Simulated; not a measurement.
# SnOF3: one candidate of a structure search, part 2 of 3

The task: take a trial cell of SnOF3 to zero force and stress.

DFT PBE, scalar-relativistic, plane waves, PAW. The steps go on from the part before.

## Step 3: Rough relaxation on the coarse mesh

The input, input.yaml:

```yaml
crystal:
  lattice:
    - [4.14251269, 0.0, 0.0]
    - [0.0, 4.14251269, 0.0]
    - [0.0, 0.0, 18.0]
  atoms:
    - { symbol: Sn, position: [0.0, 0.0, 0.497] }
    - { symbol: O, position: [0.0, 0.0, 0.60741166] }
    - { symbol: F, position: [0.0, 0.0, 0.39258834] }
    - { symbol: F, position: [0.0, 0.5, 0.497] }
    - { symbol: F, position: [0.5, 0.0, 0.497] }
  periodic: [true, true, false]
basis:
  ecutwfc: 420
kpoints:
  mp_grid: { grid: [4, 4, 1] }
hamiltonian:
  xc: pbe
scf:
  occupations: { method: gaussian, width: 0.1 }
  lower_state_search: "off"
output:
  forces: true
  stress: true
  eigenvalues: true
relax:
  adjacent_minimum: "off"
  f_tol: 0.04
  max_steps: 70
  cell: { stress_2d_tol: 0.16 }
```

On the command line:

```bash
$ dft run input.yaml --threads 1 --pin off --max-ram 2048MiB --backend cpu --events-out ev --progress --plain --runs-dir out
```

Output:

```text
Warning: crystal.periodic: the lattice vector that does not repeat stood 0.000° off the slab's normal, 18.000 Å along it as the deck builds it. The run solves the slab on a vector along the normal, 31.534 Å long, with every atom where it was (on the deck's vector they left 14.13 Å outside them, and the widest stretch free of ions among them is 1.99 Å). A fractional position that the run reports is one of the run's cell, which starts as this one, and not of the deck's: it goes into a deck with that cell's vectors. The slab on that cell runs as it stands in a deck that lists each atom with its symbol and moment, types crystal.periodic and leaves out crystal.checkpoint, crystal.saddle_side, crystal.structure_sha256, crystal.space_group, crystal.setting, crystal.reduce_to_primitive, crystal.supercell, crystal.defects and each atom's wyckoff. Where those keys changed the vectors of the plane, lay the indices of each lattice_plane and lattice_line anew on these rows. Along the normal they count this vector already. An outside_sphere can name other atoms there (type this run's as sites). In the order of the run's atom list the slab is: crystal.lattice: [[4.14251269, 0.0, 0.0], [0.0, 4.14251269, 0.0], [0.0, 0.0, 31.53363952]]; position: [0.0, 0.0, 0.2836970339033037]; position: [0.0, 0.0, 0.34672210523195574]; position: [0.0, 0.0, 0.22409687646483245]; position: [0.0, 0.49999999999999994, 0.2836970339033037]; position: [0.49999999999999994, 0.0, 0.2836970339033037];
Warning: RAYON_NUM_THREADS=1 ignored (pool sized by the plan → 1); use --threads N
crystal.periodic: the lattice vector that does not repeat stood 0.000° off the slab's normal, 18.000 Å along it as the deck builds it. The run solves the slab on a vector along the normal, 31.534 Å long, with every atom where it was (on the deck's vector they left 14.13 Å outside them, and the widest stretch free of ions among them is 1.99 Å). A fractional position that the run reports is one of the run's cell, which starts as this one, and not of the deck's: it goes into a deck with that cell's vectors. The slab on that cell runs as it stands in a deck that lists each atom with its symbol and moment, types crystal.periodic and leaves out crystal.checkpoint, crystal.saddle_side, crystal.structure_sha256, crystal.space_group, crystal.setting, crystal.reduce_to_primitive, crystal.supercell, crystal.defects and each atom's wyckoff. Where those keys changed the vectors of the plane, lay the indices of each lattice_plane and lattice_line anew on these rows. Along the normal they count this vector already. An outside_sphere can name other atoms there (type this run's as sites). In the order of the run's atom list the slab is: crystal.lattice: [[4.14251269, 0.0, 0.0], [0.0, 4.14251269, 0.0], [0.0, 0.0, 31.53363952]]; position: [0.0, 0.0, 0.2836970339033037]; position: [0.0, 0.0, 0.34672210523195574]; position: [0.0, 0.0, 0.22409687646483245]; position: [0.0, 0.49999999999999994, 0.2836970339033037]; position: [0.49999999999999994, 0.0, 0.2836970339033037];
Engine: dft, aarch64-unknown-linux-gnu
Pseudopotentials: kind: paw
Pseudopotential: Sn, paw, valence charge 14, recommended cutoff 420 eV (normal), Sn.paw
Pseudopotential: O, paw, valence charge 6, recommended cutoff 420 eV (normal), O.paw
Pseudopotential: F, paw, valence charge 7, recommended cutoff 420 eV (normal), F.paw
Functional definition: PBE
  parameter kappa = 0.804
  parameter beta = 0.06672455060314922
  exchange = pbe_x(kappa = kappa, mu = beta*pi^2/3)
  correlation = pbe_c(beta = beta)
Crystal: 5 atoms, lattice volume = 541.130 Å³
Basis set: ecut = 420 eV, 10553 PW (Γ), exchange–correlation on 60×60×432 points (8 copies of the dense FFT grid, shifted against one another)
Bands: 26, of which v1, the nominal top of the filled ones, is band 21 counted from 1 (20 counted from 0)
Symmetry: 8 space group operations
Space group: P4mm (ITA 99), of the structure as read, at distance tolerance 8.1e-5 Å
k-points: 6 of 16
Non-local potential: Sn, projectors of the file, l = 0: 2, l = 1: 2, l = 2: 2, l = 3: 2
Non-local potential: O, projectors of the file, l = 0: 2, l = 1: 2, l = 2: 1
Non-local potential: F, projectors of the file, l = 0: 2, l = 1: 2, l = 2: 1
PAW form: soft (Blöchl's): semilocal exchange-correlation on the pseudo side does not see the compensation charge
PAW one-centre angular grid: Sn, 590 points (default); XC on 64 Gauss nodes
PAW one-centre angular grid: O, 110 points (default); XC on 64 Gauss nodes
PAW one-centre angular grid: F, 110 points (default); XC on 64 Gauss nodes
Initial density: superposition of atomic densities (neutral atoms: chi_scale 0, normalization atom), corrected by the library's trained network
Initial wavefunctions: pseudopotential atomic-orbital guess
Functional: x = pbe(κ = 0.804, μ = 0.2195149727645171), c = pbe(β = 0.06672455060314922)
SCF iter   1: F=—  HF=-9013.539882 eV  |F-HF|=—  |Δ(HF+E_count)|=         —  Δρ=2.49e-3  dr2=5.11e-2  ethr=1.77e-3  ⟨swp⟩=9.3  Hψ=1004  notcnv=0
preconditioner: auto → LDOS  [metal: Δε(μ)=0.062 eV  Ē_g=18.085 eV  σ=0.100 eV  W_gap=0.33  n_scr=52 (ndim 8)  ℏωp=10.2 eV  f_vac=0.834  D(μ)=13.64/eV (n_scr^D=80)  β→1.0]
SCF iter   2: F=—  HF=-9013.539545 eV  |F-HF|=—  |Δ(HF+E_count)|=   3.37e-4  Δρ=1.82e-3  dr2=2.72e-2  ethr=1.25e-4  ⟨swp⟩=3.7  Hψ=305  notcnv=0  defer=6
SCF iter   3: F=—  HF=-9013.538282 eV  |F-HF|=—  |Δ(HF+E_count)|=   1.26e-3  Δρ=1.38e-3  dr2=1.56e-2  ethr=6.64e-5  ⟨swp⟩=2.0  Hψ=184  notcnv=0  defer=6
SCF iter   4: F=—  HF=-9013.536145 eV  |F-HF|=—  |Δ(HF+E_count)|=   2.14e-3  Δρ=1.06e-3  dr2=6.29e-3  ethr=3.80e-5  ⟨swp⟩=2.7  Hψ=253  notcnv=0  defer=6
SCF iter   5: F=—  HF=-9013.536186 eV  |F-HF|=—  |Δ(HF+E_count)|=   4.02e-5  Δρ=4.46e-4  dr2=1.25e-3  ethr=1.53e-5  ⟨swp⟩=3.2  Hψ=322  notcnv=0  defer=6
SCF iter   6: F=—  HF=-9013.536196 eV  |F-HF|=—  |Δ(HF+E_count)|=   1.08e-5  Δρ=2.23e-4  dr2=2.85e-4  ethr=3.06e-6  ⟨swp⟩=2.5  Hψ=307  notcnv=0  defer=6
SCF iter   7: F=—  HF=-9013.536516 eV  |F-HF|=—  |Δ(HF+E_count)|=   3.20e-4  Δρ=1.16e-4  dr2=5.90e-5  ethr=6.95e-7  ⟨swp⟩=2.7  Hψ=294  notcnv=0  defer=6
SCF iter   8: F=—  HF=-9013.536536 eV  |F-HF|=—  |Δ(HF+E_count)|=   1.95e-5  Δρ=4.19e-5  dr2=6.78e-6  ethr=1.44e-7  ⟨swp⟩=2.3  Hψ=280  notcnv=0  defer=6
SCF iter   9: F=—  HF=-9013.536564 eV  |F-HF|=—  |Δ(HF+E_count)|=   2.89e-5  Δρ=1.43e-5  dr2=9.02e-7  ethr=1.65e-8  ⟨swp⟩=3.5  Hψ=350  notcnv=0  defer=6
iter 10 did not close the SCF: its close was put off until two iterations running show no level that it waits for move by more than its bar (scf_convergence_deferred on its scf_iter line)
SCF iter  10: F=-9013.536566 eV  HF=-9013.536565 eV  |F-HF|=5.09e-7  |Δ(HF+E_count)|=   9.84e-7  Δρ=3.65e-6  dr2=8.88e-8  ethr=2.44e-10  ⟨swp⟩=18.8  Hψ=1185  notcnv=0
iter 11 did not close the SCF: its close was put off until two iterations running show no level that it waits for move by more than its bar (scf_convergence_deferred on its scf_iter line)
SCF iter  11: F=-9013.536566 eV  HF=-9013.536566 eV  |F-HF|=1.65e-7  |Δ(HF+E_count)|=   3.73e-7  Δρ=1.93e-6  dr2=2.73e-8  ethr=2.17e-10  ⟨swp⟩=6.7  Hψ=772  notcnv=0
SCF iter  12: F=-9013.536566 eV  HF=-9013.536566 eV  |F-HF|=5.53e-8  |Δ(HF+E_count)|=   1.19e-7  Δρ=8.98e-7  dr2=5.75e-9  ethr=6.65e-11  ⟨swp⟩=7.0  Hψ=694  notcnv=0
SCF 1 converged in 12 iterations: F = -9013.536566 eV  dr2 = 5.75e-9
relax step   1: F+E_penalty+E_count = -9013.53656596 eV  Δ(F+E_penalty+E_count) = +0.000e0 eV  max|allowed force component| = 5.740e-1 eV/Å  Δτ_max = 0.0000 Å  P = +1.292 N/m  Ω = 541.130 Å³  fix = [c, alpha, beta]  reactions: c +0.000 N/m  (12 SCF iters, dr2 threshold 1.00e-7 eV, accepted)
Crystal: 5 atoms, lattice volume = 548.640 Å³
Basis set: ecut = 420 eV, 10601 PW (Γ), exchange–correlation on 60×60×432 points (8 copies of the dense FFT grid, shifted against one another)
Initial density: handed on by an earlier stage of this run
Initial wavefunctions: those handed on with the density
iter 1 solved again at ethr=8.19e-6 eV; its pass at ethr=3.10e-3 eV (dr2=3.36e-3 eV) is discarded
SCF iter   1: F=—  HF=-9013.550236 eV  |F-HF|=—  |Δ(HF+E_count)|=         —  Δρ=9.91e-4  dr2=3.39e-3  ethr=8.19e-6  ⟨swp⟩=2.0  Hψ=915  notcnv=0
preconditioner: auto → LDOS  [metal: Δε(μ)=0.006 eV  Ē_g=18.039 eV  σ=0.100 eV  W_gap=0.04  n_scr=52 (ndim 8)  ℏωp=10.2 eV  f_vac=0.833  D(μ)=15.23/eV (n_scr^D=118)  β→1.0]
SCF iter   2: F=—  HF=-9013.549344 eV  |F-HF|=—  |Δ(HF+E_count)|=   8.93e-4  Δρ=7.23e-4  dr2=1.42e-3  ethr=8.19e-6  ⟨swp⟩=2.0  Hψ=301  notcnv=0
SCF iter   3: F=—  HF=-9013.549235 eV  |F-HF|=—  |Δ(HF+E_count)|=   1.09e-4  Δρ=1.67e-4  dr2=1.97e-4  ethr=3.45e-6  ⟨swp⟩=2.5  Hψ=290  notcnv=0
SCF iter   4: F=—  HF=-9013.549137 eV  |F-HF|=—  |Δ(HF+E_count)|=   9.79e-5  Δρ=1.11e-4  dr2=8.17e-5  ethr=4.81e-7  ⟨swp⟩=3.3  Hψ=340  notcnv=0
SCF iter   5: F=—  HF=-9013.549149 eV  |F-HF|=—  |Δ(HF+E_count)|=   1.15e-5  Δρ=7.96e-5  dr2=5.06e-5  ethr=1.99e-7  ⟨swp⟩=2.3  Hψ=269  notcnv=0
SCF iter   6: F=—  HF=-9013.549164 eV  |F-HF|=—  |Δ(HF+E_count)|=   1.52e-5  Δρ=5.63e-5  dr2=2.69e-5  ethr=1.23e-7  ⟨swp⟩=1.3  Hψ=158  notcnv=0
SCF iter   7: F=—  HF=-9013.549180 eV  |F-HF|=—  |Δ(HF+E_count)|=   1.59e-5  Δρ=3.03e-5  dr2=7.39e-6  ethr=6.57e-8  ⟨swp⟩=2.0  Hψ=218  notcnv=0
SCF iter   8: F=—  HF=-9013.549181 eV  |F-HF|=—  |Δ(HF+E_count)|=   1.68e-6  Δρ=1.07e-5  dr2=6.98e-7  ethr=1.80e-8  ⟨swp⟩=2.0  Hψ=229  notcnv=0
iter 9 did not close the SCF: its close was put off until two iterations running show no level that it waits for move by more than its bar (scf_convergence_deferred on its scf_iter line)
SCF iter   9: F=-9013.549183 eV  HF=-9013.549182 eV  |F-HF|=1.16e-6  |Δ(HF+E_count)|=   9.75e-7  Δρ=4.18e-6  dr2=9.74e-8  ethr=1.22e-9  ⟨swp⟩=11.0  Hψ=864  notcnv=0
iter 10 did not close the SCF: its close was put off until two iterations running show no level that it waits for move by more than its bar (scf_convergence_deferred on its scf_iter line)
SCF iter  10: F=-9013.549183 eV  HF=-9013.549183 eV  |F-HF|=5.03e-7  |Δ(HF+E_count)|=   6.86e-7  Δρ=2.49e-6  dr2=3.22e-8  ethr=2.38e-10  ⟨swp⟩=4.3  Hψ=603  notcnv=0
SCF iter  11: F=-9013.549184 eV  HF=-9013.549183 eV  |F-HF|=1.51e-7  |Δ(HF+E_count)|=   3.69e-7  Δρ=9.95e-7  dr2=4.48e-9  ethr=7.85e-11  ⟨swp⟩=4.0  Hψ=598  notcnv=0
SCF 2 converged in 11 iterations: F = -9013.549184 eV  dr2 = 4.48e-9
relax step   2: F+E_penalty+E_count = -9013.54918351 eV  Δ(F+E_penalty+E_count) = -1.262e-2 eV  max|allowed force component| = 1.207e-1 eV/Å  Δτ_max = 0.0081 Å  P = +0.528 N/m  Ω = 548.640 Å³  energy of the carried Pulay correction = -4.774e-3 eV  fix = [c, alpha, beta]  reactions: c +0.000 N/m  (11 SCF iters, dr2 threshold 5.00e-7 eV, accepted)
Crystal: 5 atoms, lattice volume = 554.239 Å³
Basis set: ecut = 420 eV, 10733 PW (Γ), exchange–correlation on 60×60×432 points (8 copies of the dense FFT grid, shifted against one another)
iter 1 solved again at ethr=3.48e-6 eV; its pass at ethr=3.10e-3 eV (dr2=1.43e-3 eV) is discarded
SCF iter   1: F=—  HF=-9013.549336 eV  |F-HF|=—  |Δ(HF+E_count)|=         —  Δρ=5.23e-4  dr2=1.49e-3  ethr=3.48e-6  ⟨swp⟩=2.0  Hψ=874  notcnv=0
preconditioner: auto → LDOS  [metal: Δε(μ)=0.006 eV  Ē_g=17.986 eV  σ=0.100 eV  W_gap=0.03  n_scr=52 (ndim 8)  ℏωp=10.1 eV  f_vac=0.834  D(μ)=15.60/eV (n_scr^D=118)  β→1.0]
SCF iter   2: F=—  HF=-9013.548739 eV  |F-HF|=—  |Δ(HF+E_count)|=   5.97e-4  Δρ=3.92e-4  dr2=4.88e-4  ethr=3.48e-6  ⟨swp⟩=2.2  Hψ=295  notcnv=0
SCF iter   3: F=—  HF=-9013.548762 eV  |F-HF|=—  |Δ(HF+E_count)|=   2.28e-5  Δρ=1.62e-4  dr2=1.57e-4  ethr=1.19e-6  ⟨swp⟩=2.3  Hψ=291  notcnv=0
SCF iter   4: F=—  HF=-9013.548755 eV  |F-HF|=—  |Δ(HF+E_count)|=   7.23e-6  Δρ=7.41e-5  dr2=4.34e-5  ethr=3.84e-7  ⟨swp⟩=3.3  Hψ=308  notcnv=0
SCF iter   5: F=—  HF=-9013.548775 eV  |F-HF|=—  |Δ(HF+E_count)|=   1.95e-5  Δρ=5.45e-5  dr2=1.87e-5  ethr=1.06e-7  ⟨swp⟩=2.3  Hψ=279  notcnv=0
SCF iter   6: F=—  HF=-9013.548793 eV  |F-HF|=—  |Δ(HF+E_count)|=   1.89e-5  Δρ=4.01e-5  dr2=1.14e-5  ethr=4.55e-8  ⟨swp⟩=1.7  Hψ=173  notcnv=0
SCF iter   7: F=—  HF=-9013.548808 eV  |F-HF|=—  |Δ(HF+E_count)|=   1.47e-5  Δρ=2.39e-5  dr2=5.32e-6  ethr=2.77e-8  ⟨swp⟩=2.0  Hψ=198  notcnv=0
SCF iter   8: F=—  HF=-9013.548811 eV  |F-HF|=—  |Δ(HF+E_count)|=   2.64e-6  Δρ=1.21e-5  dr2=1.41e-6  ethr=1.30e-8  ⟨swp⟩=2.2  Hψ=216  notcnv=0
iter 9 did not close the SCF: its close was put off until two iterations running show no level that it waits for move by more than its bar (scf_convergence_deferred on its scf_iter line)
SCF iter   9: F=-9013.548812 eV  HF=-9013.548811 eV  |F-HF|=1.19e-6  |Δ(HF+E_count)|=   1.04e-7  Δρ=6.61e-6  dr2=3.87e-7  ethr=1.22e-9  ⟨swp⟩=8.5  Hψ=874  notcnv=0
iter 10 did not close the SCF: its close was put off until two iterations running show no level that it waits for move by more than its bar (scf_convergence_deferred on its scf_iter line)
SCF iter  10: F=-9013.548812 eV  HF=-9013.548812 eV  |F-HF|=3.14e-7  |Δ(HF+E_count)|=   1.11e-6  Δρ=3.44e-6  dr2=6.64e-8  ethr=9.43e-10  ⟨swp⟩=6.5  Hψ=673  notcnv=0
SCF iter  11: F=-9013.548812 eV  HF=-9013.548812 eV  |F-HF|=1.07e-7  |Δ(HF+E_count)|=   2.43e-7  Δρ=1.13e-6  dr2=6.29e-9  ethr=1.62e-10  ⟨swp⟩=4.7  Hψ=659  notcnv=0
SCF 3 converged in 11 iterations: F = -9013.548812 eV  dr2 = 6.29e-9
relax step   3: F+E_penalty+E_count = -9013.54881241 eV  Δ(F+E_penalty+E_count) = +3.711e-4 eV  max|allowed force component| = 3.016e-2 eV/Å  Δτ_max = 0.0052 Å  P = +0.004 N/m  Ω = 554.239 Å³  energy of the carried Pulay correction = -8.291e-3 eV  fix = [c, alpha, beta]  reactions: c +0.000 N/m  (11 SCF iters, dr2 threshold 5.00e-7 eV, accepted)
Initial wavefunctions: pseudopotential atomic-orbital guess (no wavefunctions were taken with the density)
iter 1 solved again at ethr=9.15e-7 eV; its pass at ethr=3.10e-3 eV (dr2=3.75e-4 eV) is discarded
SCF iter   1: F=—  HF=-9013.557141 eV  |F-HF|=—  |Δ(HF+E_count)|=         —  Δρ=1.10e-4  dr2=8.83e-6  ethr=9.15e-7  ⟨swp⟩=3.8  Hψ=1487  notcnv=0
preconditioner: auto → LDOS  [metal: Δε(μ)=0.006 eV  Ē_g=17.972 eV  σ=0.100 eV  W_gap=0.03  n_scr=52 (ndim 8)  ℏωp=10.1 eV  f_vac=0.833  D(μ)=15.58/eV (n_scr^D=118)  β→1.0]
SCF iter   2: F=—  HF=-9013.558146 eV  |F-HF|=—  |Δ(HF+E_count)|=   1.01e-3  Δρ=4.89e-5  dr2=6.93e-6  ethr=2.15e-8  ⟨swp⟩=3.0  Hψ=367  notcnv=0
SCF iter   3: F=—  HF=-9013.558125 eV  |F-HF|=—  |Δ(HF+E_count)|=   2.12e-5  Δρ=1.45e-5  dr2=6.37e-7  ethr=1.69e-8  ⟨swp⟩=2.3  Hψ=272  notcnv=0
SCF iter   4: F=—  HF=-9013.558159 eV  |F-HF|=—  |Δ(HF+E_count)|=   3.42e-5  Δρ=3.71e-6  dr2=6.14e-8  ethr=1.55e-9  ⟨swp⟩=3.2  Hψ=317  notcnv=0
SCF iter   5: F=—  HF=-9013.558161 eV  |F-HF|=—  |Δ(HF+E_count)|=   1.66e-6  Δρ=2.56e-6  dr2=3.92e-8  ethr=1.50e-10  ⟨swp⟩=2.5  Hψ=279  notcnv=0
SCF iter   6: F=—  HF=-9013.558161 eV  |F-HF|=—  |Δ(HF+E_count)|=   2.61e-7  Δρ=1.91e-6  dr2=2.38e-8  ethr=9.56e-11  ⟨swp⟩=1.7  Hψ=162  notcnv=0
SCF iter   7: F=—  HF=-9013.558161 eV  |F-HF|=—  |Δ(HF+E_count)|=   1.90e-7  Δρ=9.19e-7  dr2=1.00e-8  ethr=5.81e-11  ⟨swp⟩=2.5  Hψ=213  notcnv=0
SCF iter   8: F=—  HF=-9013.558161 eV  |F-HF|=—  |Δ(HF+E_count)|=   8.77e-8  Δρ=7.39e-7  dr2=5.02e-9  ethr=2.45e-11  ⟨swp⟩=1.7  Hψ=194  notcnv=0
SCF iter   9: F=—  HF=-9013.558161 eV  |F-HF|=—  |Δ(HF+E_count)|=   1.96e-8  Δρ=2.73e-7  dr2=4.02e-10  ethr=1.22e-11  ⟨swp⟩=2.0  Hψ=171  notcnv=0
SCF iter  10: F=-9013.558161 eV  HF=-9013.558161 eV  |F-HF|=3.61e-9  |Δ(HF+E_count)|=   1.18e-8  Δρ=1.19e-7  dr2=8.68e-11  ethr=1.00e-12  ⟨swp⟩=11.2  Hψ=839  notcnv=0
SCF 4 converged in 10 iterations: F = -9013.558161 eV  dr2 = 8.68e-11
relax step   4: F+E_penalty+E_count = -9013.55816112 eV  Δ(F+E_penalty+E_count) = -9.349e-3 eV  max|allowed force component| = 2.921e-2 eV/Å  Δτ_max = 0.0000 Å  P = +0.129 N/m  Ω = 554.239 Å³  fix = [c, alpha, beta]  reactions: c +0.000 N/m  stress off target by 1.29e-1 N/m on what of the cell is left free  SCF on the basis re-selected at this cell (its energy is not comparable with the rows above)  (10 SCF iters)
basis re-selected at this cell: Δ(F+E_penalty+E_count) = -9.349e-3 eV, ΔP = +0.125 N/m vs the last step (what re-selecting the basis moved, of the pressure what is left beyond the Pulay correction that the steps carried, after the strain that the cell walked since its last selection, with what the two solves' SCF thresholds leave and, on support functions, any second-order correction that the steps lacked; it is no measure of the basis error at this ecutwfc). This SCF's stress stands 1.29e-1 N/m from its target on what of the cell is left free (relax.cell.stress_2d_tol is 1.60e-1 N/m) and its largest allowed force component is 2.92e-2 eV/Å (relax.f_tol is 4.00e-2 eV/Å): within both
SCF converged after 10 iterations
Free energy (F): -9013.558161 eV
Harris-Foulkes:  -9013.558161 eV  (|F-HF|=3.61e-9)
Internal energy: -9013.480268 eV  (E = F + TS)
E sigma→0 (E₀):  -9013.519215 eV
Entropy (-TS):   -0.077893 eV (-15.579 meV/atom)
Fermi energy:    -9.565108 eV
--- Per-component energies (eV) ---
  E_band       = -802.986139
  E_kinetic    = 974.014806
  E_local      = -60805.483674  (includes V_loc(G=0)·N_el)
  E_nonlocal   = 239.611951
  E_hartree    = 29940.406766
  E_xc         = -687.977209
  E_vxc        = -487.515519  (∫ρ·V_xc dr)
  E_paw        = -4905.535291  (= ΣΔE_a)
  E_vpaw       = -604.435663  (= ΣTr[D̂ρ^β])
  E_aug_tail   = 0.008450  (compensation charges beyond the density's cutoff)
  E_ewald      = 26231.473932
  E_smearing   = -0.077893  (= −TS)
  E_closure    = 0.000000  (closes the sum)
  Σ components = -9013.558161   (vs F -9013.558161, Δ=0.00e0)
--- Forces (eV/Å), atoms counted from 1 ---
  atom   1  Sn     0.00000000     0.00000000     0.02058118
  atom   2  O      0.00000000     0.00000000     0.00522392
  atom   3  F      0.00000000     0.00000000    -0.02920624
  atom   4  F     -0.00000000     0.00000000     0.00172174
  atom   5  F      0.00000000     0.00000000     0.00172174
  max |Σ_I F_I| component: 4.23e-5 eV/Å
--- 2D stress c σ (N/m, compression-positive) ---
        0.129439       0.000000       0.000000
        0.000000       0.129439       0.000000
        0.000000       0.000000       0.000000
  P = ½ c Tr σ = 0.1294 N/m
--- Band table (eV; the first three rows and the last of 6) ---
  k-point 0: bands = ["-31.9719", "-31.8665", "-30.9299", "-29.2590", "-29.1092", "-29.1092", "-28.2361", "-28.1779", "-24.6689", "-14.9931", "-14.9931", "-13.2693", "-12.6840", "-12.0136", "-12.0136", "-11.9189", "-11.1288", "-10.6376", "-10.6376", "-9.5690", "-9.5690", "-6.1543", "-1.1564 (-1.1564°)", "-0.8199 (-0.8199°)", "-0.0072", "0.3873"]
  k-point 1: bands = ["-31.9273", "-31.6513", "-30.9405", "-29.2648", "-29.1153", "-29.1091", "-28.5578", "-28.2241", "-24.7068", "-15.4522", "-14.9232", "-12.8489", "-12.4518", "-12.0431", "-12.0297", "-11.8255", "-11.0740", "-10.6355", "-10.5936", "-9.6288", "-9.5632", "-5.5637", "-0.6718 (-0.6718°)", "-0.4815 (-0.4815°)", "0.2116", "0.6363"]
  k-point 2: bands = ["-31.9201", "-31.2955", "-30.9851", "-29.2706", "-29.1214", "-29.1089", "-28.9960", "-28.2235", "-24.7383", "-15.7212", "-14.8511", "-12.5689", "-12.4301", "-12.2338", "-12.0751", "-11.6342", "-10.7343", "-10.6336", "-10.6174", "-9.6740", "-9.5575", "-4.5153", "-1.5905", "0.6809 (0.6810°)", "0.9081", "1.3324"]
  k-point 5: bands = ["-31.2908", "-31.2908", "-31.0175", "-29.4825", "-29.2828", "-29.1210", "-29.1210", "-28.5093", "-24.8460", "-17.1143", "-12.8119", "-12.5924", "-12.2126", "-12.2126", "-11.9990", "-11.4675", "-10.7867", "-10.7867", "-10.3358", "-9.6677", "-9.6677", "-2.9077", "-1.6502", "-1.6502", "1.1474", "1.2546"]
  ° read free of the cell's end (the report's vacuum.weakly_bound_levels)
--- Relaxed structure (3 steps of the walk, 3 accepted, 1 SCFs on fresh bases) ---
  F+E_penalty+E_count = -9013.55816112 eV   max|allowed force component| = 2.921e-2 eV/Å   (the final SCF, on the basis selected at the relaxed cell)
  cell:  # Å, volume = 554.2389 Å³
    - [4.192387941157154, 1.958094875888561e-34, -3.369436488103051e-129]
    - [1.958094875888561e-34, 4.192387941157154, 0.0]
    - [-2.5648828030838546e-128, 0.0, 31.53363952]
  atoms:
    - { symbol: Sn, position: [3.7425922893955577e-34, -8.11029525144824e-164, 0.2838300242989076] }
    - { symbol: O, position: [3.0452148441665713e-34, -2.0590230357872116e-84, 0.34638379609902953] }
    - { symbol: F, position: [4.904888031443867e-34, -6.3960218664094386e-164, 0.2238368623429789] }
    - { symbol: F, position: [-8.229053853702035e-34, 0.49999999999999994, 0.2839297003328917] }
    - { symbol: F, position: [0.49999999999999994, -2.6727647100921956e-51, 0.2839297003328917] }
```

It took 50 s on 1 thread of Arm Neoverse V1, shared host; peak memory 0.56 GiB.

Relaxation path:

```
step  energy from step 1 (eV/cell)  largest force component (eV/Å)  area (Å²)
   1                        0.0000                          0.5740     17.160
   2                       -0.0126                          0.1207     17.399
   3                       -0.0122                          0.0302     17.576
   4                       -0.0216                          0.0292     17.576
```

Step 1 is the start. The plane-wave basis is chosen anew at step 4, where the geometry repeats and the energy can jump. The program itself set the box along c to 31.5 Å, to cut off the images.

```
                                               before          after
                                 a (Å)          4.143          4.192
                                 b (Å)          4.143          4.192
                                 γ (°)           90.0           90.0
                        area (Å²/atom)           3.43           3.52
thickness between outermost nuclei (Å)           3.87           3.86
                 shortest distance (Å)          1.879          1.892
                           layer group  p4mm (No. 55)  p4mm (No. 55)
```

(Continued in part 3 of 3.)
